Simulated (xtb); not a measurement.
# C2H3ClFI (SMILES FC(Cl)CI), run twice

Wanted: energy and gradient of C2H3ClFI, GFN2-xTB.

The calculation is run with xtb 6.7.1 later snapshot.

4 further runs of the same task are left out: 4 set aside as unsound or not needed.

### 1 Starting point

C2H3ClFI: 8 atoms, total charge 0, spin state singlet. As SMILES, `FC(Cl)CI`. The coordinates come from a GFN2-xTB relaxation. This is one conformer, not always the lowest.

Bond lengths: F1–C2 1.361 Å, C2–Cl3 1.785 Å, C2–C4 1.512 Å, C4–I5 2.135 Å, C2–H6 1.096 Å, C4–H7 1.089 Å, C4–H8 1.088 Å. Some angles: F1–C2–Cl3 108.2°, F1–C2–C4 108.8°, Cl3–C2–C4 111.3°, C2–C4–I5 110.7°, F1–C2–H6 107.2°, Cl3–C2–H6 107.9°, C4–C2–H6 113.2°, C2–C4–H7 109.5°, C2–C4–H8 110.8°, I5–C4–H7 107.8°.

### 2 The input as first written

The input, detailed.inp:

```
$chrg 0
$spin 0
$end
```

The input, geom.xyz:

```xyz
8

F     -1.50549    -0.74205     0.77776
C     -0.72160     0.19122     0.17233
Cl    -0.52299     1.56448     1.29546
C      0.61086    -0.43730    -0.16804
I      1.78595     0.88382    -1.36492
H     -1.26695     0.55173    -0.70741
H      0.44731    -1.34958    -0.74059
H      1.17291    -0.66232     0.73541
```

Started as:

```console
$ xtb geom.xyz --grad --acc 0.1 --etemp 15000 --iterations 100 --input detailed.inp > out.txt 2> xtb.err
```

The program printed:

```text
* xtb version 6.7.1
[...]
          :  # basis functions                  35          :
[...]
          :  # electrons                        32          :
[...]
          :  Hamiltonian                  GFN2-xTB          :
[...]
          :  net charge                          0          :
          :  unpaired electrons                  0          :
[...]
   *** convergence criteria satisfied after 17 iterations ***
[...]
         ::                     SUMMARY                     ::
         :::::::::::::::::::::::::::::::::::::::::::::::::::::
         :: total energy             -18.965637948099 Eh    ::
         :: gradient norm              0.086832317904 Eh/a0 ::
         :: HOMO-LUMO gap              4.682759904490 eV    ::
         ::.................................................::
         :: SCC energy               -19.050432411586 Eh    ::
         :: -> isotropic ES            0.015729285781 Eh    ::
         :: -> anisotropic ES          0.000072145445 Eh    ::
         :: -> anisotropic XC         -0.009058707862 Eh    ::
         :: -> dispersion             -0.005867462572 Eh    ::
         :: repulsion energy           0.084794463488 Eh    ::
         :: add. restraining           0.000000000000 Eh    ::
         :: total charge              -0.000000000000 e     ::
         :::::::::::::::::::::::::::::::::::::::::::::::::::::
[...]
        16        1.8342           -0.4278552             -11.6425 (HOMO)
        17        0.4562           -0.2557670              -6.9598 (LUMO)
[...]
     #   Z          covCN         q      C6AA      α(0)
     1   9          0.811    -0.201    11.248     3.962
     2   6          3.722     0.207    17.439     5.964
     3  17          0.978    -0.103   102.377    15.480
     4   6          3.813    -0.058    21.606     6.616
     5  53          1.161    -0.055   375.977    33.472
     6   1          0.924     0.071     2.070     2.250
     7   1          0.932     0.067     2.114     2.274
     8   1          0.933     0.072     2.065     2.247
[...]
molecular dipole:
                 x           y           z       tot (Debye)
 q only:        0.185      -0.179      -0.411
   full:       -0.628      -0.868       0.262       2.802
molecular quadrupole (traceless):
[...]
          | TOTAL ENERGY              -18.965637948099 Eh   |
          | GRADIENT NORM               0.086832317904 Eh/α |
          | HOMO-LUMO GAP               4.682759904490 eV   |
           -------------------------------------------------
[...]
```

Standard error:

```text
normal termination of xtb
```

It took 0.03 s on 1 thread of Arm Neoverse V1, shared host.

### 3 Reading the log

The program ended normally, but the settings are unsound, so its numbers aren't properties of the molecule.

The fault: the electronic temperature is far too high. To mend it: etemp at its default in place of 15000.

### 4 Try two

The input, xtb.inp:

```
$chrg 0
$spin 0
$end
```

The input, start.xyz:

```xyz
8

F     -1.50549    -0.74205     0.77776
C     -0.72160     0.19122     0.17233
Cl    -0.52299     1.56448     1.29546
C      0.61086    -0.43730    -0.16804
I      1.78595     0.88382    -1.36492
H     -1.26695     0.55173    -0.70741
H      0.44731    -1.34958    -0.74059
H      1.17291    -0.66232     0.73541
```

Started as:

```console
$ xtb --grad --acc 1 --input xtb.inp --gfn2 --parallel 1 -- start.xyz > start.out
```

The program printed:

```text
* xtb version 6.7.1
[...]
          :  # basis functions                  35          :
[...]
          :  # electrons                        32          :
[...]
          :  Hamiltonian                  GFN2-xTB          :
[...]
          :  net charge                          0          :
          :  unpaired electrons                  0          :
[...]
   *** convergence criteria satisfied after 14 iterations ***
[...]
         ::                     SUMMARY                     ::
         :::::::::::::::::::::::::::::::::::::::::::::::::::::
         :: total energy             -18.898146791808 Eh    ::
         :: gradient norm              0.000671772573 Eh/a0 ::
         :: HOMO-LUMO gap              4.560042167096 eV    ::
         ::.................................................::
         :: SCC energy               -18.982941255296 Eh    ::
         :: -> isotropic ES            0.020099726262 Eh    ::
         :: -> anisotropic ES         -0.000118850065 Eh    ::
         :: -> anisotropic XC         -0.003907994787 Eh    ::
         :: -> dispersion             -0.005798606175 Eh    ::
         :: repulsion energy           0.084794463488 Eh    ::
         :: add. restraining           0.000000000000 Eh    ::
         :: total charge              -0.000000000000 e     ::
         :::::::::::::::::::::::::::::::::::::::::::::::::::::
[...]
        16        2.0000           -0.4316845             -11.7467 (HOMO)
        17                         -0.2641060              -7.1867 (LUMO)
[...]
     #   Z          covCN         q      C6AA      α(0)
     1   9          0.811    -0.216    11.402     3.989
     2   6          3.722     0.224    17.200     5.923
     3  17          0.978    -0.150   103.867    15.592
     4   6          3.813    -0.020    20.923     6.511
     5  53          1.161    -0.087   378.362    33.578
     6   1          0.924     0.079     1.991     2.206
     7   1          0.932     0.083     1.951     2.184
     8   1          0.933     0.088     1.898     2.154
[...]
molecular dipole:
                 x           y           z       tot (Debye)
 q only:        0.217      -0.428      -0.481
   full:       -0.389      -0.753       0.139       2.184
molecular quadrupole (traceless):
[...]
          | TOTAL ENERGY              -18.898146791808 Eh   |
          | GRADIENT NORM               0.000671772573 Eh/α |
          | HOMO-LUMO GAP               4.560042167096 eV   |
           -------------------------------------------------
[...]
```

Standard error:

```text
normal termination of xtb
```

Run time: 0.03 s. Hardware: 1 thread of Arm Neoverse V1, shared host.

### 5 Results

At GFN2-xTB:

| quantity | value |
| --- | --- |
| total energy | -18.89815 Eh |
| dipole moment | 2.18 D |
| HOMO energy | -11.75 eV |
| LUMO energy | -7.19 eV |
| HOMO–LUMO gap | 4.56 eV |
| dispersion energy | -15.22 kJ/mol |
| largest force on an atom | 0.022 eV/Å |
| mean polarisability (D4 model) | 72.1 bohr³ |

What this shows: The first attempt's energy was -1.837 eV off this one.
